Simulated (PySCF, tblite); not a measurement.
# C₅H₉ClSeSi₂: geometry, infrared bands and NMR shifts

Wanted: the infrared bands and NMR shifts of C₅H₉ClSeSi₂ (`[SiH3]/C=C(/Cl)[Se][SiH2]C1C=C1`), by calculation.

Computed with tblite 0.8.0 and PySCF 2.14.0, with density-fitted response routines of our own, on a single molecule in the gas phase. Atoms are numbered from 0 throughout.

### 1 Starting geometry

18 atoms, charge 0, multiplicity 1; geometry from: force field or distance geometry start.

Bonds of the start (Å): Si0–C1 1.85, C1–C2 1.32, C2–Cl3 1.76, C2–Se4 1.93, Se4–Si5 2.28, Si5–C6 1.84, C6–C7 1.50, C7–C8 1.33, C8–C6 1.48, Si0–H9 1.48, Si0–H10 1.47, Si0–H11 1.46, C1–H12 1.09, Si5–H13 1.46, Si5–H14 1.48, C6–H15 1.11, C7–H16 1.09, C8–H17 1.09.

### 2 Optimising the geometry with GFN2-xTB

What the job is given:

```
{"job": {"kind": "relax", "xc": "GFN2-xTB", "basis": "xTB"}, "charge": 0, "multiplicity": 1}
Si     3.206600    -0.468100    -0.417200
C      2.596700     0.877900     0.692400
C      1.432900     0.828600     1.323400
Cl     1.033700     2.214700     2.338500
Se     0.220500    -0.657900     1.101100
Si    -0.917300    -0.530200    -0.873300
C     -2.718500    -0.715000    -0.522000
C     -3.178400    -0.181400     0.796700
C     -3.547700     0.494300    -0.288600
H      3.488100     0.201600    -1.706400
H      4.515100    -0.913500     0.085000
H      2.246600    -1.565300    -0.549300
H      3.248900     1.728500     0.862200
H     -0.440500    -1.586700    -1.756000
H     -0.604800     0.794200    -1.451900
H     -3.267500    -1.607800    -0.880400
H     -3.220100    -0.263700     1.887300
H     -4.102900     1.356200    -0.653300
```

Started as:

```
> OMP_NUM_THREADS=1 python probes_run.py task.json out
```

One launch serves the whole session: the jobs run in the order shown.

The log of the run:

```text
step      E/eV     max force
  0    -716.92500    2.228
  1    -717.10290    1.150
  2    -717.16002    1.311
  3    -717.20333    0.575
  4    -717.23851    0.642
  5    -717.28347    0.604
  6    -717.29824    0.349
  7    -717.30937    0.305
  8    -717.31947    0.376
  9    -717.32661    0.284
 10    -717.33014    0.132
 11    -717.33287    0.129
 12    -717.33577    0.221
 13    -717.33939    0.223
 14    -717.34335    0.199
 15    -717.34688    0.167
 16    -717.34942    0.157
 17    -717.35125    0.134
 18    -717.35295    0.123
 19    -717.35476    0.110
 20    -717.35651    0.104
 21    -717.35805    0.089
 22    -717.35951    0.096
 23    -717.36120    0.131
 24    -717.36328    0.147
 25    -717.36531    0.121
 26    -717.36688    0.099
 27    -717.36815    0.103
 28    -717.36946    0.120
 29    -717.37098    0.120
 30    -717.37268    0.090
 31    -717.37423    0.113
 32    -717.37544    0.105
 33    -717.37642    0.070
 34    -717.37738    0.068
 35    -717.37842    0.084
 36    -717.37946    0.113
 37    -717.38036    0.102
 38    -717.38106    0.061
 39    -717.38162    0.058
 40    -717.38207    0.053
 41    -717.38246    0.058
 42    -717.38289    0.054
 43    -717.38347    0.068
 44    -717.38419    0.089
 45    -717.38487    0.075
 46    -717.38527    0.041
 47    -717.38547    0.029
 48    -717.38566    0.042
 49    -717.38589    0.050
 50    -717.38615    0.046
 51    -717.38637    0.036
 52    -717.38654    0.036
 53    -717.38671    0.042
 54    -717.38688    0.039
 55    -717.38703    0.036
 56    -717.38715    0.031
 57    -717.38726    0.029
 58    -717.38740    0.031
 59    -717.38761    0.043
 60    -717.38790    0.053
 61    -717.38827    0.051
 62    -717.38866    0.046
 63    -717.38899    0.038
 64    -717.38924    0.034
 65    -717.38948    0.036
 66    -717.38979    0.047
 67    -717.39023    0.065
 68    -717.39071    0.056
 69    -717.39127    0.067
 70    -717.39181    0.059
 71    -717.39240    0.075
 72    -717.39303    0.078
 73    -717.39391    0.106
 74    -717.39481    0.139
 75    -717.39590    0.131
 76    -717.39689    0.174
 77    -717.39816    0.143
 78    -717.39946    0.106
 79    -717.40140    0.106
 80    -717.40243    0.099
 81    -717.40488    0.138
 82    -717.40688    0.177
 83    -717.40938    0.187
 84    -717.41231    0.184
 85    -717.41745    0.207
 86    -717.42014    0.150
 87    -717.42266    0.265
 88    -717.42489    0.146
 89    -717.42592    0.071
 90    -717.42701    0.128
 91    -717.42851    0.134
 92    -717.42995    0.127
 93    -717.43141    0.118
 94    -717.43263    0.142
 95    -717.43395    0.140
 96    -717.43529    0.121
 97    -717.43656    0.102
 98    -717.43724    0.068
 99    -717.43773    0.079
100    -717.43812    0.094
101    -717.43849    0.073
102    -717.43902    0.091
103    -717.43983    0.060
104    -717.43991    0.191
105    -717.44129    0.069
106    -717.44184    0.052
107    -717.44238    0.051
108    -717.44262    0.045
109    -717.44330    0.075
110    -717.44415    0.094
111    -717.44525    0.113
112    -717.44637    0.077
113    -717.44471    0.405
114    -717.44763    0.059
115    -717.44809    0.049
116    -717.44867    0.144
117    -717.44903    0.074
118    -717.44977    0.046
119    -717.45076    0.079
120    -717.45208    0.214
121    -717.45234    0.150
122    -717.45418    0.076
123    -717.45490    0.179
124    -717.45581    0.076
125    -717.45648    0.101
126    -717.45727    0.064
127    -717.45814    0.070
128    -717.45905    0.081
129    -717.46001    0.122
130    -717.45957    0.169
131    -717.46062    0.114
132    -717.46110    0.072
133    -717.46134    0.028
134    -717.46149    0.069
135    -717.46164    0.058
136    -717.46182    0.026
137    -717.46192    0.026
138    -717.46208    0.034
139    -717.46222    0.032
140    -717.46237    0.038
141    -717.46253    0.057
142    -717.46269    0.042
143    -717.46289    0.047
144    -717.46308    0.042
145    -717.46325    0.040
146    -717.46347    0.041
147    -717.46373    0.041
148    -717.46401    0.036
149    -717.46423    0.036
150    -717.46444    0.038
151    -717.46472    0.040
152    -717.46514    0.045
153    -717.46570    0.050
154    -717.46633    0.047
155    -717.46697    0.070
156    -717.46766    0.080
157    -717.46833    0.098
158    -717.46892    0.069
159    -717.46960    0.061
160    -717.47024    0.040
161    -717.47058    0.042
162    -717.47098    0.042
163    -717.47125    0.038
164    -717.47149    0.040
165    -717.47174    0.041
166    -717.47200    0.041
167    -717.47222    0.043
168    -717.47244    0.035
169    -717.47275    0.044
170    -717.47308    0.029
171    -717.47330    0.025
172    -717.47343    0.037
173    -717.47354    0.035
174    -717.47370    0.065
175    -717.47397    0.049
176    -717.47453    0.053
177    -717.47498    0.064
178    -717.47552    0.094
179    -717.47608    0.051
180    -717.47635    0.178
181    -717.47734    0.057
182    -717.47830    0.065
183    -717.47974    0.079
184    -717.48034    0.052
185    -717.48094    0.070
186    -717.48135    0.047
187    -717.48169    0.054
188    -717.48213    0.050
189    -717.48252    0.066
190    -717.48284    0.041
191    -717.48308    0.042
192    -717.48325    0.021
193    -717.48340    0.031
194    -717.48354    0.025
195    -717.48363    0.019
196    -717.48368    0.022
197    -717.48372    0.015
198    -717.48379    0.015
199    -717.48389    0.026
200    -717.48406    0.038
201    -717.48430    0.045
202    -717.48459    0.036
203    -717.48488    0.045
204    -717.48517    0.052
205    -717.48550    0.052
206    -717.48590    0.056
207    -717.48639    0.061
208    -717.48698    0.070
209    -717.48772    0.071
210    -717.48880    0.112
211    -717.49015    0.116
212    -717.49195    0.077
213    -717.49263    0.084
214    -717.49289    0.122
215    -717.49356    0.061
216    -717.49394    0.063
217    -717.49438    0.107
218    -717.49489    0.077
219    -717.49538    0.054
220    -717.49596    0.054
221    -717.49649    0.061
222    -717.49698    0.080
223    -717.49748    0.068
224    -717.49817    0.065
225    -717.49919    0.101
226    -717.50059    0.135
227    -717.50194    0.138
228    -717.50343    0.103
229    -717.50510    0.150
230    -717.50798    0.131
231    -717.51046    0.190
232    -717.51225    0.170
233    -717.51435    0.141
234    -717.51482    0.174
235    -717.51643    0.083
236    -717.51694    0.099
237    -717.51836    0.053
238    -717.51950    0.097
239    -717.52034    0.060
240    -717.52144    0.075
241    -717.52277    0.102
242    -717.52411    0.109
243    -717.52521    0.121
244    -717.52604    0.099
245    -717.52675    0.119
246    -717.52763    0.123
247    -717.52845    0.090
248    -717.52945    0.108
249    -717.53158    0.070
250    -717.53260    0.050
251    -717.53281    0.097
252    -717.53327    0.086
253    -717.53380    0.033
254    -717.53400    0.027
255    -717.53418    0.023
256    -717.53427    0.022
257    -717.53430    0.018
258    -717.53434    0.013
259    -717.53440    0.016
260    -717.53444    0.016
261    -717.53449    0.018
262    -717.53454    0.018
263    -717.53460    0.026
264    -717.53465    0.024
265    -717.53471    0.016
266    -717.53476    0.018
267    -717.53481    0.014
268    -717.53485    0.016
269    -717.53488    0.012
270    -717.53492    0.013
271    -717.53496    0.013
272    -717.53500    0.014
273    -717.53504    0.015
274    -717.53507    0.014
275    -717.53510    0.012
276    -717.53513    0.013
277    -717.53514    0.009
```

Step by step: (not every step is listed)

```csv
step,energy from step 0 (eV),largest force (eV/Å)
0,0.0000,2.2276
1,-0.1779,1.1501
2,-0.2350,1.3115
3,-0.2783,0.5749
4,-0.3135,0.6420
5,-0.3585,0.6042
6,-0.3732,0.3491
7,-0.3844,0.3046
8,-0.3945,0.3758
34,-0.4524,0.0683
60,-0.4629,0.0532
86,-0.4951,0.1496
112,-0.5214,0.0770
138,-0.5371,0.0342
164,-0.5465,0.0403
190,-0.5578,0.0414
216,-0.5689,0.0633
242,-0.5991,0.1089
268,-0.6099,0.0160
272,-0.6100,0.0139
273,-0.6100,0.0149
274,-0.6101,0.0144
275,-0.6101,0.0121
276,-0.6101,0.0131
277,-0.6101,0.0094
```

Close pairs (by a distance rule), those that changed most:

```csv
bond,before (Å),after (Å),change (Å)
Si5–C6,1.844,1.890,+0.045
C7–C8,1.331,1.293,-0.038
Se4–Si5,2.282,2.318,+0.036
C7–H16,1.094,1.061,-0.033
Si0–C1,1.848,1.881,+0.033
C2–Se4,1.931,1.902,-0.029
C2–Cl3,1.764,1.737,-0.027
C8–H17,1.088,1.061,-0.027
```

The end geometry stands in the next job.

### 3 Infrared spectrum with GFN2-xTB

What the job is given:

```
{"job": {"kind": "ir", "xc": "GFN2-xTB", "basis": "xTB"}, "charge": 0, "multiplicity": 1}
Si     3.631908    -0.590731     0.510915
C      2.388307     0.819518     0.558234
C      1.126536     0.672944     0.179865
Cl     0.011389     2.003723     0.220337
Se     0.381223    -0.977302    -0.401918
Si    -1.430063    -0.246206    -1.650134
C     -2.898698    -0.045841    -0.477671
C     -2.879709    -0.710530     0.885409
C     -2.773727     0.577861     0.893710
H      3.789036    -1.049071    -0.870542
H      4.889720    -0.033583     1.013330
H      3.180872    -1.688060     1.368146
H      2.704866     1.793900     0.904074
H     -1.628997    -1.372490    -2.564402
H     -1.026964     0.950214    -2.385550
H     -3.866083     0.046199    -0.972072
H     -2.932457    -1.649628     1.376903
H     -2.675919     1.505403     1.399711
```

The log of the run:

```text
mode    cm-1     km/mol
  1       7.1      0.81
  2      30.9      0.40
  3      59.7      0.44
  4      82.3      0.73
  5      87.8      0.46
  6     103.2      0.37
  7     126.6      2.86
  8     147.4      0.16
  9     209.8      0.39
 10     261.4      0.89
 11     303.3     15.95
 12     323.4      0.39
 13     359.9     34.34
 14     395.7      3.13
 15     442.9     22.32
 16     485.7     46.55
 17     544.6     62.06
 18     550.3     38.33
 19     566.2     63.75
 20     628.8     96.79
 21     659.2      3.50
 22     708.7    379.39
 23     739.6     59.79
 24     759.6     17.36
 25     765.8    208.22
 26     770.0    128.17
 27     775.1     95.20
 28     781.0    228.67
 29     786.7    159.03
 30     812.4    241.59
 31     820.7      9.97
 32     919.2      4.69
 33     925.7      3.37
 34    1013.0     12.42
 35    1164.0     20.75
 36    1203.5     28.57
 37    1268.4     42.32
 38    1584.4    253.04
 39    1777.2      2.24
 40    2247.6    332.85
 41    2253.6    223.08
 42    2254.8    338.61
 43    2256.3    167.34
 44    2267.8    208.47
 45    2932.0     81.46
 46    3051.6     12.19
 47    3231.7      1.26
 48    3258.0      1.38
```

Which atoms move in the most intense modes:

```csv
cm⁻¹,km/mol,atoms
709,379.4,"H17 23 %, Si5 18 %, H13 15 %, C6 13 %"
781,228.7,"H9 33 %, H10 23 %, H12 22 %"
812,241.6,"C1 40 %, Si0 23 %, H12 18 %"
1584,253.0,"C1 51 %, C2 48 %"
2248,332.9,H13 93 %
2254,223.1,"H9 61 %, H10 33 %"
2255,338.6,"H10 61 %, H9 26 %"
2268,208.5,H14 94 %
```

### 4 Nuclear shieldings: PBE0/pcSseg-1

Settings changed since step 3:

```diff
@@ -1,2 +1,2 @@
-{"job": {"kind": "ir", "xc": "GFN2-xTB", "basis": "xTB"}, "charge": 0, "multiplicity": 1}
+{"job": {"kind": "nmr", "xc": "PBE0", "basis": "pcSseg-1"}, "charge": 0, "multiplicity": 1}
 Si     3.631908    -0.590731     0.510915
```

Level: GIAO PBE0/pcSseg-1 NMR shielding, non-relativistic, gas phase.

The log of the run:

```text
coarse grid: 74624 points
cycle   1  E = -3635.2769888957  dE =  1.250e-01  |g| = 7.903e-01  |ddm| = 4.265e+00
cycle   2  E = -3635.2279672506  dE =  4.902e-02  |g| = 7.392e-01  |ddm| = 9.260e-01
cycle   3  E = -3635.3161270409  dE = -8.816e-02  |g| = 2.898e-01  |ddm| = 8.112e-01
cycle   4  E = -3635.3372725833  dE = -2.115e-02  |g| = 6.728e-02  |ddm| = 3.145e-01
cycle   5  E = -3635.3382052511  dE = -9.327e-04  |g| = 1.706e-02  |ddm| = 7.900e-02
cycle   6  E = -3635.3382835879  dE = -7.834e-05  |g| = 4.837e-03  |ddm| = 2.432e-02
cycle   7  E = -3635.3382891427  dE = -5.555e-06  |g| = 2.002e-03  |ddm| = 6.839e-03
final grid: 153064 points
cycle   8  E = -3635.3383034761  dE =  1.737e-06  |g| = 3.310e-03  |ddm| = 5.589e-03
cycle   9  E = -3635.3382970899  dE =  6.386e-06  |g| = 5.985e-03  |ddm| = 7.957e-03
cycle  10  E = -3635.3383062402  dE = -9.150e-06  |g| = 4.384e-04  |ddm| = 5.080e-03
cycle  11  E = -3635.3383062914  dE = -5.118e-08  |g| = 4.993e-05  |ddm| = 5.036e-04
cycle  12  E = -3635.3383062920  dE = -6.039e-10  |g| = 1.524e-05  |ddm| = 7.180e-05
converged SCF energy = -3635.3383062920

GIAO shielding tensors (ppm)
atom      isotropic    diamagn.    paramagn.     s11        s22        s33       span
  0 Si     435.597     879.558    -443.961    416.442    423.369    466.980     50.538
  1 C       60.839     255.539    -194.700    -43.244     80.046    145.715    188.959
  2 C       28.010     257.958    -229.947    -82.060     74.889     91.202    173.262
  3 Cl     548.264    1150.061    -601.798    338.736    385.943    920.112    581.376
  4 Se    1617.002    3002.417   -1385.415   1139.514   1296.846   2414.647   1275.133
  5 Si     373.897     878.602    -504.704    299.099    394.417    428.176    129.076
  6 C      182.473     251.294     -68.820    135.301    149.745    262.374    127.073
  7 C       72.439     255.642    -183.203    -76.379    110.528    183.168    259.547
  8 C       72.193     253.393    -181.199    -77.621    113.075    181.127    258.748
  9 H       27.517      28.750      -1.233     23.541     27.047     31.963      8.422
 10 H       27.719      27.696       0.023     24.077     25.392     33.687      9.610
 11 H       27.600      29.065      -1.465     23.377     27.340     32.083      8.707
 12 H       25.552      31.381      -5.829     22.404     23.387     30.867      8.463
 13 H       26.789      28.836      -2.047     22.289     25.129     32.950     10.660
 14 H       26.284      28.843      -2.559     22.520     24.893     31.439      8.920
 15 H       30.840      28.494       2.346     22.993     26.722     42.806     19.813
 16 H       24.618      32.456      -7.838     20.297     25.685     27.871      7.574
 17 H       24.612      32.252      -7.640     19.533     26.249     28.054      8.520
```

It took 2 min on 1 thread of Arm Neoverse N1, shared host; peak memory 1.1 GiB.

The references, computed at this level on geometries of the same kind, shield at (ppm): 1H TMS 31.72, 13C TMS 186.9, 29Si TMS 349.2, 77Se Me2Se 1758, 35Cl HCl 950. Their shielding less the atom's gives the shift. The references are single molecules in the gas phase. Atoms listed in one row are averaged.

```csv
atoms,environment,σ (ppm),δ (ppm)
C2,fully substituted alkene carbon,28.0,158.9
C1,alkene CH,60.8,126.1
"C7, C8",alkene CH,72.3,114.6
C6,three-membered-ring carbon,182.5,4.5
"H16, H17",hydrogen on an alkene CH,24.61,7.10
H12,hydrogen on an alkene CH,25.55,6.16
"H13, H14","hydrogen on a silicon bonded to C, Se",26.54,5.18
"H9, H10, H11",hydrogen on a silicon bonded to C,27.61,4.11
H15,hydrogen on a three-membered-ring carbon,30.84,0.88
Si5,"silicon bonded to C, Se, 2 H",373.9,-24.7
Si0,"silicon bonded to C, 3 H",435.6,-86.4
Cl3,chlorine bonded to C,548,402
Se4,"selenium bonded to C, Si",1617,141
```

The run also stored atomic charges by several schemes (e):

```csv
atoms,Mulliken,IAO,Hirshfeld,ESP fit
Si0,0.56,0.60,0.29,0.41
C1,-0.29,-0.47,-0.17,-0.22
C2,-0.23,-0.13,-0.01,-0.11
Cl3,-0.06,-0.02,0.02,-0.03
Se4,-0.26,-0.04,0.00,-0.10
Si5,0.70,0.62,0.28,0.26
C6,-0.45,-0.41,-0.15,0.00
"C7, C8",-0.04,-0.14,-0.05,-0.24
```

Mayer bond orders: Si0–C1 0.87, C1–C2 1.80, C2–Cl3 1.02, C2–Se4 1.03, Se4–Si5 0.83, Si5–C6 0.87, C6–C7 0.91, C7–C8 1.73, C8–C6 0.92.

Ring of atoms C6, C7, C8: NICS(0) -30.6, NICS(1) -6.8, NICS(1)zz -18.3 ppm (means of both faces).

In rings of three or four atoms NICS is ruled by the nearby σ bonds, so it says little on aromaticity.

### 5 Results

| quantity | value |
| --- | --- |
| strongest single infrared mode (GFN2-xTB) | 709 cm⁻¹, 379 km/mol |
| zero-point energy (GFN2-xTB) | 68.2 kcal/mol |
| 13C shifts against TMS (PBE0/pcSseg-1, means over atoms taken as alike) | 158.9, 126.1, 114.6, 4.5 ppm |
| 1H shifts against TMS (PBE0/pcSseg-1, means over atoms taken as alike) | 7.10, 6.16, 5.18, 4.11, 0.88 ppm |
| 29Si shifts against TMS (PBE0/pcSseg-1) | -24.7, -86.4 ppm |
| 35Cl shifts against HCl (PBE0/pcSseg-1) | 402 ppm |
| 77Se shifts against Me2Se (PBE0/pcSseg-1) | 141 ppm |

What this shows: The optimisation took 277 steps and gained 0.610 eV; among the close pairs (by a distance rule), Si5–C6 changed most, from 1.844 to 1.890 Å. All 48 modes are real, so the xTB geometry is a minimum. The strongest single mode, at 709 cm⁻¹, is spread over several atoms, H17, Si5, H13, C6 among them. GFN2-xTB is a fitted tight-binding method: band positions and strengths are rough. Its intensities can rank the bands wrongly. At PBE0/pcSseg-1: The largest span, 1275 ppm, is at Se4, where the paramagnetic term is -1385 ppm. Spin-orbit coupling is left out, which matters for shieldings and couplings at and beside the heavy atoms.
